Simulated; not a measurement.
# Shell filling in a jellium sphere with rs = 4.54 bohr, N = 22 to 24

Aim: add electrons one at a time to a jellium sphere with rs = 4.54 bohr, try the lowest free levels for each, keep the configuration of least energy, and see where shells close. The background charge grows with the count, so each cluster is neutral; its cation and anion are computed too.

Program: a radial solver, version 2. Model: non-relativistic spin-polarised Kohn-Sham, LDA (Slater exchange, Perdew-Wang correlation), spherically averaged shells. All values are calculated.

**1. What is given**

* well: a jellium sphere with rs = 4.54 bohr
* functional: LDA (Slater exchange, Perdew-Wang correlation)
* levels: named by radial order: 1s, 1p, 1d, 2s, 1f and so on
* units: hartree and bohr; summary energies in eV
* configuration carried in: 1s2 1p6 1d10 2s2 1f(up 1, down 0) (N = 21, energy -1.442713)

Each count now gets its runs.

**2. N = 22**

Trying: add 1f up. The run's settings:

```ini
kind = jellium
xc = PW
rs = 4.54  # bohr
electrons = 22
background = 22  # e
configuration = 1s2 1p6 1d10 2s2 1f(up 2, down 0)
```

The run is started by

```
$ python run_model.py task.json out
```

task.json names the series; the program runs every candidate in turn, and a move starts from the lowest state found so far. In the records, mag is the spin moment and err the last SCF error.

Main fields of the result record, rounded:

```text
{
  "status": "converged",
  "energy_total [hartree]": -1.50591368,
  "energy_kinetic [hartree]": 1.1166,
  "energy_external [hartree]": -45.24643,
  "energy_hartree [hartree]": 22.45051,
  "energy_xc [hartree]": -2.654527,
  "energy_background [hartree]": 22.82793,
  "orbitals [level, occupation, hartree, mean radius in bohr]": [
    ["1s up", 1, -0.161743, 8.1943],
    ["1p up", 3, -0.142571, 9.38223],
    ["1d up", 5, -0.116618, 10.2445],
    ["2s up", 1, -0.0979293, 8.0973],
    ["1f up", 2, -0.085316, 11.0071],
    ["1s down", 1, -0.159089, 8.03279],
    ["1p down", 3, -0.139091, 9.31139],
    ["1d down", 5, -0.112722, 10.2239],
    ["2s down", 1, -0.0961897, 8.1825]
  ],
  "r2_mean [bohr^2]": 101.7592,
  "mag [bohr magneton]": 2,
  "err": 1.2e-09,
  "spill_out [electrons]": 2.827646
}
```

Trying: add 1f down. Changed: configuration = 1s2 1p6 1d10 2s2 1f(up 1, down 1).

Result:

```text
{
  "status": "converged",
  "energy_total [hartree]": -1.50390228,
  "energy_kinetic [hartree]": 1.116116,
  "energy_external [hartree]": -45.24452,
  "energy_hartree [hartree]": 22.44868,
  "energy_xc [hartree]": -2.652108,
  "energy_background [hartree]": 22.82793,
  "orbitals [level, occupation, hartree, mean radius in bohr]": [
    ["1s up", 1, -0.160526, 8.1152],
    ["1p up", 3, -0.140953, 9.34762],
    ["1d up", 5, -0.114797, 10.2342],
    ["2s up", 1, -0.0971865, 8.13722],
    ["1f up", 1, -0.0834294, 11.0147],
    ["1s down", 1, -0.160526, 8.1152],
    ["1p down", 3, -0.140953, 9.34762],
    ["1d down", 5, -0.114797, 10.2342],
    ["2s down", 1, -0.0971865, 8.13722],
    ["1f down", 1, -0.0834294, 11.0147]
  ],
  "r2_mean [bohr^2]": 101.7804,
  "mag [bohr magneton]": 0,
  "err": 1e-10,
  "spill_out [electrons]": 2.831014
}
```

Trying: add 2p up. Changed: configuration = 1s2 1p6 1d10 2s2 1f(up 1, down 0) 2p(up 1, down 0).

Result:

```text
{
  "status": "converged",
  "energy_total [hartree]": -1.48244405,
  "energy_kinetic [hartree]": 1.112843,
  "energy_external [hartree]": -45.18056,
  "energy_hartree [hartree]": 22.39129,
  "energy_xc [hartree]": -2.63395,
  "energy_background [hartree]": 22.82793,
  "orbitals [level, occupation, hartree, mean radius in bohr]": [
    ["1s up", 1, -0.163706, 8.2943],
    ["1p up", 3, -0.145029, 9.41215],
    ["1d up", 5, -0.119246, 10.2609],
    ["2s up", 1, -0.0987198, 8.18741],
    ["1f up", 1, -0.0880443, 11.0214],
    ["2p up", 1, -0.064284, 10.0441],
    ["1s down", 1, -0.160023, 8.37833],
    ["1p down", 3, -0.141757, 9.45069],
    ["1d down", 5, -0.116196, 10.2741],
    ["2s down", 1, -0.094449, 8.1551]
  ],
  "r2_mean [bohr^2]": 102.5856,
  "mag [bohr magneton]": 2,
  "err": 4.8e-10,
  "spill_out [electrons]": 3.032238
}
```

Trying: move 1f up to 1f down: the same state as a run above.

The cation, at the same background. Changed: electrons = 21, configuration = 1s2 1p6 1d10 2s2 1f(up 1, down 0).

Result:

```text
{
  "status": "converged",
  "energy_total [hartree]": -1.38561981,
  "energy_kinetic [hartree]": 1.074846,
  "energy_external [hartree]": -43.61244,
  "energy_hartree [hartree]": 20.8691,
  "energy_xc [hartree]": -2.545051,
  "energy_background [hartree]": 22.82793,
  "orbitals [level, occupation, hartree, mean radius in bohr]": [
    ["1s up", 1, -0.233789, 8.15113],
    ["1p up", 3, -0.214446, 9.27359],
    ["1d up", 5, -0.187897, 10.0897],
    ["2s up", 1, -0.167367, 7.87953],
    ["1f up", 1, -0.155635, 10.7978],
    ["1s down", 1, -0.232349, 8.07236],
    ["1p down", 3, -0.212595, 9.23888],
    ["1d down", 5, -0.185834, 10.0786],
    ["2s down", 1, -0.166468, 7.91921]
  ],
  "r2_mean [bohr^2]": 97.63951,
  "mag [bohr magneton]": 1,
  "err": 7.1e-10,
  "spill_out [electrons]": 2.252684
}
```

The anion, at the same background. Changed: electrons = 23, configuration = 1s2 1p6 1d10 2s2 1f(up 3, down 0).

Result:

```text
{
  "status": "converged",
  "energy_total [hartree]": -1.55706628,
  "energy_kinetic [hartree]": 1.150286,
  "energy_external [hartree]": -46.81884,
  "energy_hartree [hartree]": 24.04225,
  "energy_xc [hartree]": -2.758686,
  "energy_background [hartree]": 22.82793,
  "orbitals [level, occupation, hartree, mean radius in bohr]": [
    ["1s up", 1, -0.0923348, 8.21764],
    ["1p up", 3, -0.0732412, 9.48117],
    ["1d up", 5, -0.0478104, 10.403],
    ["2s up", 1, -0.0310219, 8.37192],
    ["1f up", 3, -0.0174535, 11.2477],
    ["1s down", 1, -0.0886991, 7.96996],
    ["1p down", 3, -0.0683495, 9.37203],
    ["1d down", 5, -0.0423034, 10.3751],
    ["2s down", 1, -0.0284868, 8.50904]
  ],
  "r2_mean [bohr^2]": 106.243,
  "mag [bohr magneton]": 3,
  "err": 1.1e-09,
  "spill_out [electrons]": 3.50464
}
```

| candidate | configuration | above the lowest (eV) |
| --- | --- | --- |
| add 1f up | 1s2 1p6 1d10 2s2 1f(up 2, down 0) | lowest |
| add 1f down | 1s2 1p6 1d10 2s2 1f(up 1, down 1) | 0.0547 |
| add 2p up | 1s2 1p6 1d10 2s2 1f(up 1, down 0) 2p(up 1, down 0) | 0.639 |
| move 1f up to 1f down | 1s2 1p6 1d10 2s2 1f(up 1, down 1) | 0.0547 |

Lowest: 1s2 1p6 1d10 2s2 1f(up 2, down 0).

From the same record, its empty bound levels (hartree) and its density (bohr, e/bohr³):

```text
empty: [["2p up", -0.062108], ["1g up", -0.049969], ["2d up", -0.029054], ["1f down", -0.081288], ["2p down", -0.060234], ["1g down", -0.046056], ["2d down", -0.027193]]
r: [0.4035, 1.417, 2.431, 3.445, 4.459, 5.473, 6.487, 7.501, 8.515, 9.529, 10.54, 11.56, 12.57, 13.58, 14.6, 15.61, 16.63, 17.64, 18.65, 19.67]
n: [0.003606, 0.003412, 0.003066, 0.002695, 0.002437, 0.002384, 0.002539, 0.002793, 0.002959, 0.002844, 0.002374, 0.001661, 0.0009698, 0.0004834, 0.0002146, 8.94e-05, 3.513e-05, 1.348e-05, 5.057e-06, 1.856e-06]
```

**3. N = 23**

Trying: add 1f up. The run's settings:

```ini
kind = jellium
xc = PW
rs = 4.54  # bohr
electrons = 23
background = 23  # e
configuration = 1s2 1p6 1d10 2s2 1f(up 3, down 0)
```

Main fields of the result record, rounded:

```text
{
  "status": "converged",
  "energy_total [hartree]": -1.57248588,
  "energy_kinetic [hartree]": 1.178009,
  "energy_external [hartree]": -48.73833,
  "energy_hartree [hartree]": 24.18745,
  "energy_xc [hartree]": -2.783003,
  "energy_background [hartree]": 24.58339,
  "orbitals [level, occupation, hartree, mean radius in bohr]": [
    ["1s up", 1, -0.163256, 8.27136],
    ["1p up", 3, -0.144437, 9.48456],
    ["1d up", 5, -0.119045, 10.3495],
    ["2s up", 1, -0.101073, 8.11831],
    ["1f up", 3, -0.0883777, 11.1032],
    ["1s down", 1, -0.159455, 8.02534],
    ["1p down", 3, -0.139403, 9.37799],
    ["1d down", 5, -0.113403, 10.319],
    ["2s down", 1, -0.0985448, 8.25298]
  ],
  "r2_mean [bohr^2]": 104.6506,
  "mag [bohr magneton]": 3,
  "err": 1.5e-09,
  "spill_out [electrons]": 2.896389
}
```

Trying: add 1f down. Changed: configuration = 1s2 1p6 1d10 2s2 1f(up 2, down 1).

Result:

```text
{
  "status": "converged",
  "energy_total [hartree]": -1.56860595,
  "energy_kinetic [hartree]": 1.177108,
  "energy_external [hartree]": -48.73474,
  "energy_hartree [hartree]": 24.184,
  "energy_xc [hartree]": -2.778362,
  "energy_background [hartree]": 24.58339,
  "orbitals [level, occupation, hartree, mean radius in bohr]": [
    ["1s up", 1, -0.162186, 8.19234],
    ["1p up", 3, -0.14298, 9.45043],
    ["1d up", 5, -0.117394, 10.3391],
    ["2s up", 1, -0.100461, 8.15805],
    ["1f up", 2, -0.0866614, 11.1096],
    ["1s down", 1, -0.160921, 8.11083],
    ["1p down", 3, -0.141306, 9.41533],
    ["1d down", 5, -0.115519, 10.3292],
    ["2s down", 1, -0.0996228, 8.20281],
    ["1f down", 1, -0.0847255, 11.1178]
  ],
  "r2_mean [bohr^2]": 104.6882,
  "mag [bohr magneton]": 1,
  "err": 8.3e-10,
  "spill_out [electrons]": 2.902666
}
```

Trying: add 2p up. Changed: configuration = 1s2 1p6 1d10 2s2 1f(up 2, down 0) 2p(up 1, down 0).

Result:

```text
{
  "status": "converged",
  "energy_total [hartree]": -1.54908002,
  "energy_kinetic [hartree]": 1.175334,
  "energy_external [hartree]": -48.67651,
  "energy_hartree [hartree]": 24.13119,
  "energy_xc [hartree]": -2.762494,
  "energy_background [hartree]": 24.58339,
  "orbitals [level, occupation, hartree, mean radius in bohr]": [
    ["1s up", 1, -0.16498, 8.38038],
    ["1p up", 3, -0.146684, 9.51757],
    ["1d up", 5, -0.121473, 10.3665],
    ["2s up", 1, -0.101584, 8.19896],
    ["1f up", 2, -0.0909076, 11.1161],
    ["2p up", 1, -0.0671545, 9.99479],
    ["1s down", 1, -0.15996, 8.40012],
    ["1p down", 3, -0.141758, 9.52926],
    ["1d down", 5, -0.11661, 10.3742],
    ["2s down", 1, -0.0965253, 8.19855]
  ],
  "r2_mean [bohr^2]": 105.3771,
  "mag [bohr magneton]": 3,
  "err": 6.9e-10,
  "spill_out [electrons]": 3.090714
}
```

Trying: move 1f up to 1f down: the same state as a run above.

The cation, at the same background. Changed: electrons = 22, configuration = 1s2 1p6 1d10 2s2 1f(up 2, down 0).

Result:

```text
{
  "status": "converged",
  "energy_total [hartree]": -1.44943687,
  "energy_kinetic [hartree]": 1.138277,
  "energy_external [hartree]": -47.05133,
  "energy_hartree [hartree]": 22.55234,
  "energy_xc [hartree]": -2.672116,
  "energy_background [hartree]": 24.58339,
  "orbitals [level, occupation, hartree, mean radius in bohr]": [
    ["1s up", 1, -0.234533, 8.23281],
    ["1p up", 3, -0.215567, 9.38069],
    ["1d up", 5, -0.189624, 10.201],
    ["2s up", 1, -0.169917, 7.91184],
    ["1f up", 2, -0.158067, 10.904],
    ["1s down", 1, -0.231789, 8.0729],
    ["1p down", 3, -0.21201, 9.31128],
    ["1d down", 5, -0.185657, 10.1794],
    ["2s down", 1, -0.168183, 7.9958]
  ],
  "r2_mean [bohr^2]": 100.6421,
  "mag [bohr magneton]": 2,
  "err": 6.9e-10,
  "spill_out [electrons]": 2.325817
}
```

The anion, at the same background. Changed: electrons = 24, configuration = 1s2 1p6 1d10 2s2 1f(up 4, down 0).

Result:

```text
{
  "status": "converged",
  "energy_total [hartree]": -1.6269642,
  "energy_kinetic [hartree]": 1.210106,
  "energy_external [hartree]": -50.36495,
  "energy_hartree [hartree]": 25.83314,
  "energy_xc [hartree]": -2.888649,
  "energy_background [hartree]": 24.58339,
  "orbitals [level, occupation, hartree, mean radius in bohr]": [
    ["1s up", 1, -0.0944717, 8.29184],
    ["1p up", 3, -0.0757175, 9.57936],
    ["1d up", 5, -0.0508092, 10.5008],
    ["2s up", 1, -0.0346075, 8.374],
    ["1f up", 4, -0.0210153, 11.3289],
    ["1s down", 1, -0.0898249, 7.95665],
    ["1p down", 3, -0.0694015, 9.43333],
    ["1d down", 5, -0.0436918, 10.4638],
    ["2s down", 1, -0.031321, 8.56557]
  ],
  "r2_mean [bohr^2]": 108.9962,
  "mag [bohr magneton]": 4,
  "err": 1.6e-10,
  "spill_out [electrons]": 3.56583
}
```

| candidate | configuration | above the lowest (eV) |
| --- | --- | --- |
| add 1f up | 1s2 1p6 1d10 2s2 1f(up 3, down 0) | lowest |
| add 1f down | 1s2 1p6 1d10 2s2 1f(up 2, down 1) | 0.106 |
| add 2p up | 1s2 1p6 1d10 2s2 1f(up 2, down 0) 2p(up 1, down 0) | 0.637 |
| move 1f up to 1f down | 1s2 1p6 1d10 2s2 1f(up 2, down 1) | 0.106 |

Lowest: 1s2 1p6 1d10 2s2 1f(up 3, down 0).

**4. 24 electrons**

Trying: add 1f up. The run's settings:

```ini
kind = jellium
xc = PW
rs = 4.54  # bohr
electrons = 24
background = 24  # e
configuration = 1s2 1p6 1d10 2s2 1f(up 4, down 0)
```

Main fields of the result record, rounded:

```text
{
  "status": "converged",
  "energy_total [hartree]": -1.64213561,
  "energy_kinetic [hartree]": 1.237538,
  "energy_external [hartree]": -52.33611,
  "energy_hartree [hartree]": 25.97875,
  "energy_xc [hartree]": -2.912802,
  "energy_background [hartree]": 26.39049,
  "orbitals [level, occupation, hartree, mean radius in bohr]": [
    ["1s up", 1, -0.164564, 8.34277],
    ["1p up", 3, -0.146063, 9.58401],
    ["1d up", 5, -0.121198, 10.4533],
    ["2s up", 1, -0.103974, 8.14589],
    ["1f up", 4, -0.0911398, 11.2002],
    ["1s down", 1, -0.159729, 8.00888],
    ["1p down", 3, -0.139583, 9.44075],
    ["1d down", 5, -0.113925, 10.4127],
    ["2s down", 1, -0.100695, 8.33484]
  ],
  "r2_mean [bohr^2]": 107.4796,
  "mag [bohr magneton]": 4,
  "err": 1.8e-09,
  "spill_out [electrons]": 2.96072
}
```

Trying: add 1f down. Changed: configuration = 1s2 1p6 1d10 2s2 1f(up 3, down 1).

Result:

```text
{
  "status": "converged",
  "energy_total [hartree]": -1.63651118,
  "energy_kinetic [hartree]": 1.236273,
  "energy_external [hartree]": -52.33102,
  "energy_hartree [hartree]": 25.97385,
  "energy_xc [hartree]": -2.906104,
  "energy_background [hartree]": 26.39049,
  "orbitals [level, occupation, hartree, mean radius in bohr]": [
    ["1s up", 1, -0.163623, 8.26338],
    ["1p up", 3, -0.144743, 9.55008],
    ["1d up", 5, -0.119691, 10.4427],
    ["2s up", 1, -0.103471, 8.18574],
    ["1f up", 3, -0.0895688, 11.2055],
    ["1s down", 1, -0.161208, 8.09772],
    ["1p down", 3, -0.141514, 9.47953],
    ["1d down", 5, -0.116071, 10.4231],
    ["2s down", 1, -0.101844, 8.27984],
    ["1f down", 1, -0.0858296, 11.2212]
  ],
  "r2_mean [bohr^2]": 107.53,
  "mag [bohr magneton]": 2,
  "err": 2e-09,
  "spill_out [electrons]": 2.969519
}
```

Trying: add 2p up. Changed: configuration = 1s2 1p6 1d10 2s2 1f(up 3, down 0) 2p(up 1, down 0).

Result:

```text
{
  "status": "converged",
  "energy_total [hartree]": -1.61889781,
  "energy_kinetic [hartree]": 1.235805,
  "energy_external [hartree]": -52.27796,
  "energy_hartree [hartree]": 25.92512,
  "energy_xc [hartree]": -2.892348,
  "energy_background [hartree]": 26.39049,
  "orbitals [level, occupation, hartree, mean radius in bohr]": [
    ["1s up", 1, -0.166081, 8.46029],
    ["1p up", 3, -0.148125, 9.61973],
    ["1d up", 5, -0.123451, 10.4708],
    ["2s up", 1, -0.104248, 8.21766],
    ["1f up", 3, -0.0934951, 11.2119],
    ["2p up", 1, -0.0698632, 9.95826],
    ["1s down", 1, -0.159835, 8.41323],
    ["1p down", 3, -0.141661, 9.60418],
    ["1d down", 5, -0.116898, 10.4728],
    ["2s down", 1, -0.0984582, 8.25241]
  ],
  "r2_mean [bohr^2]": 108.1221,
  "mag [bohr magneton]": 4,
  "err": 1.2e-09,
  "spill_out [electrons]": 3.145004
}
```

Trying: move 1f up to 1f down: the same state as a run above.

Trying: move 2s down to 1f up. Changed: configuration = 1s2 1p6 1d10 2s(up 1, down 0) 1f(up 5, down 0).

Result:

```text
{
  "status": "converged",
  "energy_total [hartree]": -1.63235214,
  "energy_kinetic [hartree]": 1.262682,
  "energy_external [hartree]": -52.3384,
  "energy_hartree [hartree]": 25.98274,
  "energy_xc [hartree]": -2.929864,
  "energy_background [hartree]": 26.39049,
  "orbitals [level, occupation, hartree, mean radius in bohr]": [
    ["1s up", 1, -0.169073, 7.68103],
    ["1p up", 3, -0.147278, 9.41738],
    ["1d up", 5, -0.121505, 10.4065],
    ["2s up", 1, -0.113816, 8.10675],
    ["1f up", 5, -0.0911715, 11.1899],
    ["1s down", 1, -0.159496, 7.74667],
    ["1p down", 3, -0.137949, 9.30273],
    ["1d down", 5, -0.111514, 10.3526]
  ],
  "r2_mean [bohr^2]": 107.4256,
  "mag [bohr magneton]": 6,
  "err": 1.3e-09,
  "spill_out [electrons]": 2.897158
}
```

The cation, at the same background. Changed: electrons = 23, configuration = 1s2 1p6 1d10 2s2 1f(up 3, down 0).

Result:

```text
{
  "status": "converged",
  "energy_total [hartree]": -1.51663049,
  "energy_kinetic [hartree]": 1.199666,
  "energy_external [hartree]": -50.59693,
  "energy_hartree [hartree]": 24.29081,
  "energy_xc [hartree]": -2.800667,
  "energy_background [hartree]": 26.39049,
  "orbitals [level, occupation, hartree, mean radius in bohr]": [
    ["1s up", 1, -0.235091, 8.30855],
    ["1p up", 3, -0.216464, 9.48445],
    ["1d up", 5, -0.19109, 10.3105],
    ["2s up", 1, -0.172227, 7.94891],
    ["1f up", 3, -0.160202, 11.0098],
    ["1s down", 1, -0.231173, 8.06432],
    ["1p down", 3, -0.21133, 9.37968],
    ["1d down", 5, -0.185353, 10.2784],
    ["2s down", 1, -0.169707, 8.08201]
  ],
  "r2_mean [bohr^2]": 103.5722,
  "mag [bohr magneton]": 3,
  "err": 8.4e-10,
  "spill_out [electrons]": 2.394299
}
```

The anion, at the same background. Changed: electrons = 25, configuration = 1s2 1p6 1d10 2s2 1f(up 5, down 0).

Result:

```text
{
  "status": "converged",
  "energy_total [hartree]": -1.69964246,
  "energy_kinetic [hartree]": 1.268175,
  "energy_external [hartree]": -54.01604,
  "energy_hartree [hartree]": 27.67751,
  "energy_xc [hartree]": -3.019781,
  "energy_background [hartree]": 26.39049,
  "orbitals [level, occupation, hartree, mean radius in bohr]": [
    ["1s up", 1, -0.0963955, 8.36044],
    ["1p up", 3, -0.0779464, 9.67507],
    ["1d up", 5, -0.0535318, 10.5983],
    ["2s up", 1, -0.0379616, 8.38591],
    ["1f up", 5, -0.0242846, 11.4134],
    ["1s down", 1, -0.090837, 7.93442],
    ["1p down", 3, -0.0703002, 9.49092],
    ["1d down", 5, -0.0449017, 10.5518],
    ["2s down", 1, -0.0339529, 8.63647]
  ],
  "r2_mean [bohr^2]": 111.6997,
  "mag [bohr magneton]": 5,
  "err": 7.6e-10,
  "spill_out [electrons]": 3.623037
}
```

| candidate | configuration | above the lowest (eV) |
| --- | --- | --- |
| add 1f up | 1s2 1p6 1d10 2s2 1f(up 4, down 0) | lowest |
| add 1f down | 1s2 1p6 1d10 2s2 1f(up 3, down 1) | 0.153 |
| add 2p up | 1s2 1p6 1d10 2s2 1f(up 3, down 0) 2p(up 1, down 0) | 0.632 |
| move 1f up to 1f down | 1s2 1p6 1d10 2s2 1f(up 3, down 1) | 0.153 |
| move 2s down to 1f up | 1s2 1p6 1d10 2s(up 1, down 0) 1f(up 5, down 0) | 0.266 |

Kept: 1s2 1p6 1d10 2s2 1f(up 4, down 0).

From the same record, its empty bound levels (hartree) and its density (bohr, e/bohr³):

```text
empty: [["2p up", -0.068261], ["1g up", -0.056992], ["2d up", -0.034614], ["1f down", -0.08362], ["2p down", -0.064805], ["1g down", -0.049666], ["2d down", -0.031075]]
r: [0.4147, 1.457, 2.499, 3.541, 4.583, 5.625, 6.667, 7.709, 8.751, 9.793, 10.84, 11.88, 12.92, 13.96, 15.0, 16.05, 17.09, 18.13, 19.17, 20.21]
n: [0.003602, 0.003393, 0.003024, 0.00263, 0.00236, 0.002312, 0.002487, 0.002776, 0.002981, 0.002899, 0.002433, 0.001706, 0.0009842, 0.0004795, 0.0002083, 8.311e-05, 3.174e-05, 1.172e-05, 4.226e-06, 1.506e-06]
```

**5. Trends over these counts**

| N | configuration | unpaired | E/N (eV) | ionisation (eV) | affinity (eV) | second difference (eV) | spill-out (e) |
| --- | --- | --- | --- | --- | --- | --- | --- |
| 22 | 1s2 1p6 1d10 2s2 1f(up 2, down 0) | 2 | -1.863 | 3.27 | 1.39 | -0.092 | 2.83 |
| 23 | 1s2 1p6 1d10 2s2 1f(up 3, down 0) | 3 | -1.860 | 3.35 | 1.48 | -0.084 | 2.90 |
| 24 | 1s2 1p6 1d10 2s2 1f(up 4, down 0) | 4 | -1.862 | 3.42 | 1.56 | - | 2.96 |

The second difference is E(N+1) + E(N-1) - 2E(N) of neutral clusters.

Density of N = 24:

r (bohr), 1000 × density and a bar:
```
     0.41       3.60 ##############################
     1.98       3.22 ###########################
     3.54       2.63 ######################
     5.10       2.31 ###################
     6.67       2.49 #####################
     8.23       2.90 ########################
     9.79       2.90 ########################
    11.36       2.09 #################
    12.92       0.98 ########
    14.48       0.32 ###
    16.05       0.08 #
    17.61       0.02 
    19.17       0.00 
    20.73       0.00
```

**6. Summary of results**

```
                 quantity                                   value
       closed shells at N                      none in this range
largest second difference  -0.0837 eV at N = 23 (of N = 22 to 23)
  most unpaired electrons                             4 at N = 24
      ionisation energies                         3.27 to 3.42 eV
  configuration at N = 24       1s2 1p6 1d10 2s2 1f(up 4, down 0)
```

What this shows: No closed-shell configuration falls in this range. The largest moment in range is 4, first at N = 24: exchange favours parallel spins in open shells. The ions keep the filling of the neutral cluster, less or plus one electron, without a search of their own. Only a few candidates are tried at each count, so a lower state may have been missed.
